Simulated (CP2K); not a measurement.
# AlBSiH4TeO (SMILES O[B]1[SiH2][Al]1[TeH]): GFN1-xTB

Aim: the energy difference between two shapes of AlBSiH4TeO at GFN1-xTB, from 2 runs. 

The results are computed with CP2K 2026.2.

2 further runs of the same task are left out: 2 that didn't finish.

### 1 The molecule

AlBSiH4TeO has 9 atoms, charge 0, and is taken as a singlet. SMILES: `O[B]1[SiH2][Al]1[TeH]`. Geometry: relaxed at PBE0-D4/def2-TZVP. This is one conformer, not always the lowest.

Bond lengths: O1–B2 1.345 Å, B2–Si3 1.950 Å, B2–Al4 2.101 Å, Si3–Al4 2.371 Å, Al4–Te5 2.550 Å, O1–H6 0.960 Å, Si3–H7 1.568 Å, Si3–H8 1.499 Å, Te5–H9 1.659 Å. Some angles: O1–B2–Si3 138.0°, O1–B2–Al4 145.6°, Si3–B2–Al4 71.5°, B2–Si3–Al4 57.2°, B2–Al4–Si3 51.3°, B2–Al4–Te5 165.1°, Si3–Al4–Te5 141.1°, B2–O1–H6 114.4°, B2–Si3–H7 90.8°, B2–Si3–H8 143.8°.

### 2 A single-point energy at GFN1-xTB

job.inp

```
&GLOBAL
  PROJECT job
  RUN_TYPE ENERGY
  PRINT_LEVEL MEDIUM
&END GLOBAL
&FORCE_EVAL
  METHOD Quickstep
  &DFT
    # Quickstep
    &QS
      METHOD XTB
      EPS_DEFAULT 1.0E-10
      &XTB
        GFN_TYPE 1
        CHECK_ATOMIC_CHARGES F
      &END XTB
    &END QS
    # isolated system
    &POISSON
      PERIODIC NONE
      POISSON_SOLVER ANALYTIC
    &END POISSON
    &SCF
      SCF_GUESS ATOMIC
      EPS_SCF 1.0E-06
      MAX_SCF 30
      &OT
        MINIMIZER DIIS
        PRECONDITIONER FULL_ALL
      &END OT
      &OUTER_SCF
        EPS_SCF 1.0E-06
        MAX_SCF 5
      &END OUTER_SCF
    &END SCF
    # extra output
    &PRINT
      &MOMENTS
        PERIODIC F
        REFERENCE COM
        MAX_MOMENT 1
      &END MOMENTS
      &MO_CUBES
        NLUMO 1
        NHOMO -1
        WRITE_CUBE F
      &END MO_CUBES
      &HIRSHFELD OFF
      &END HIRSHFELD
    &END PRINT
  &END DFT
  &SUBSYS
    &CELL
      ABC 21.5 21.6 17.9
      PERIODIC NONE
    &END CELL
    &COORD
      UNIT bohr
      O      4.4729817     1.3606028    -1.3103361
      B      2.3391030     0.1702643    -0.6088698
      Si     0.7950078    -3.1509293    -1.0219639
      Al    -1.5752757     0.5240211    -0.0455424
      Te    -5.9668102     1.8823562     1.3982084
      H      4.4060854     3.1673700    -1.1629375
      H     -0.8962971    -2.7068437     1.3691066
      H      1.3173281    -5.9348739    -0.9979644
      H     -4.7252602     4.6007272     2.3479847
    &END COORD
    &TOPOLOGY
      &CENTER_COORDINATES
      &END CENTER_COORDINATES
    &END TOPOLOGY
  &END SUBSYS
&END FORCE_EVAL
```

Launch:

```bash
$ OMP_NUM_THREADS=1 cp2k.psmp -i job.inp -o job.out
```

The program printed:

```text
CP2K| version string:                                       CP2K version 2026.2
[...]
 GLOBAL| Method name                                                        CP2K
[...]
 GLOBAL| Run type                                                         ENERGY
[...]
                             - Atoms:                                          9
[...]
                             - Spherical basis functions:                     43
[...]
 Number of electrons:                                                         26
[...]
     1 OT DIIS     0.15E+00    0.0     0.05108338       -15.1084312405 -1.51E+01
[...]
    11 OT DIIS     0.15E+00    0.0     0.00000050       -15.1771308772 -3.12E-10
  *** SCF run converged in    11 steps ***
[...]
 TB_DIPOLE| Moment [Debye]         -0.85272680       2.79017316       0.39543895
 TB_DIPOLE| Derivative [a.u.]       0.00000000       0.00000000       0.00000000
[...]
 ENERGY| Total FORCE_EVAL ( QS ) energy [hartree]            -15.177130877165597
[...]
```

It took 0.71 s on 1 thread of Arm Neoverse N1, shared host; peak memory 0.15 GiB.

### 3 The distorted shape at the same level

gas.inp

```
&GLOBAL
   PROJECT_NAME gas
   RUN_TYPE ENERGY
   PRINT_LEVEL MEDIUM
&END GLOBAL

&FORCE_EVAL
   METHOD QS
   &DFT
      &QS
         METHOD XTB
         EPS_DEFAULT 1.0E-10
         &XTB
            GFN_TYPE 1
            CHECK_ATOMIC_CHARGES F
         &END XTB
      &END QS
      &POISSON
         PERIODIC NONE
         POISSON_SOLVER ANALYTIC
      &END POISSON
      &SCF
         SCF_GUESS ATOMIC
         EPS_SCF 1.0E-06
         MAX_SCF 30
         &OT
            MINIMIZER DIIS
            PRECONDITIONER FULL_ALL
         &END OT
         &OUTER_SCF
            EPS_SCF 1.0E-06
            MAX_SCF 5
         &END OUTER_SCF
      &END SCF
      &PRINT
         &MOMENTS
            PERIODIC F
            REFERENCE COM
            MAX_MOMENT 1
         &END MOMENTS
         &MO_CUBES
            NLUMO 1
            NHOMO -1
            WRITE_CUBE F
         &END MO_CUBES
         &HIRSHFELD OFF
         &END HIRSHFELD
      &END PRINT
   &END DFT
   &SUBSYS
      &CELL
         ABC 21.5 21.6 17.9
         PERIODIC NONE
      &END CELL
      &COORD
         UNIT bohr
         O      4.4729817     1.3606028    -1.3103361
         B      3.1219504     0.0995149    -0.7215314
         Si     0.7950078    -3.1509293    -1.0219639
         Al    -1.5752757     0.5240211    -0.0455424
         Te    -5.9668102     1.8823562     1.3982084
         H      4.4060854     3.1673700    -1.1629375
         H     -0.8962971    -2.7068437     1.3691066
         H      1.3173281    -5.9348739    -0.9979644
         H     -4.7252602     4.6007272     2.3479847
      &END COORD
      &TOPOLOGY
         &CENTER_COORDINATES
         &END CENTER_COORDINATES
      &END TOPOLOGY
   &END SUBSYS
&END FORCE_EVAL
```

Launch:

```bash
$ OMP_NUM_THREADS=1 cp2k.psmp -i gas.inp > gas.out 2>&1
```

The program printed:

```text
CP2K| version string:                                       CP2K version 2026.2
[...]
 GLOBAL| Method name                                                        CP2K
[...]
 GLOBAL| Run type                                                         ENERGY
[...]
                             - Atoms:                                          9
[...]
                             - Spherical basis functions:                     43
[...]
 Number of electrons:                                                         26
[...]
     1 OT DIIS     0.15E+00    0.0     0.05415520       -14.9604549397 -1.50E+01
[...]
    12 OT DIIS     0.15E+00    0.0     0.00000034       -15.0189214924 -1.44E-10
  *** SCF run converged in    12 steps ***
[...]
 TB_DIPOLE| Moment [Debye]          3.50546348       3.86022231      -0.33866119
 TB_DIPOLE| Derivative [a.u.]       0.00000000       0.00000000       0.00000000
[...]
 ENERGY| Total FORCE_EVAL ( QS ) energy [hartree]            -15.018921492406617
[...]
```

Wall time 0.71 s (1 thread of Arm Neoverse N1, shared host); peak memory 0.15 GiB.

### 4 Outcome

Level: GFN1-xTB.

| quantity | value |
| --- | --- |
| first shape: total energy | -15.17713 Eh |
| first shape: dipole moment (from atomic charges alone) | 2.94 D |
| first shape: HOMO energy | -9.53 eV |
| first shape: dispersion energy | -9.18 kJ/mol |
| distorted shape: total energy | -15.01892 Eh |
| distorted shape: dipole moment (from atomic charges alone) | 5.23 D |
| distorted shape: HOMO energy | -8.85 eV |
| distorted shape: dispersion energy | -9.34 kJ/mol |
| energy change with the atoms displaced | 4.305 eV |

With the atoms displaced the energy rises by 4.31 eV (415 kJ/mol). The first shape isn't relaxed at this level, so the change isn't measured from a minimum. The dipole (first shape) comes from point charges on the atoms alone, without atomic dipoles, so it is partial. The dipole (distorted shape) comes from point charges on the atoms alone, without atomic dipoles, so it is partial.
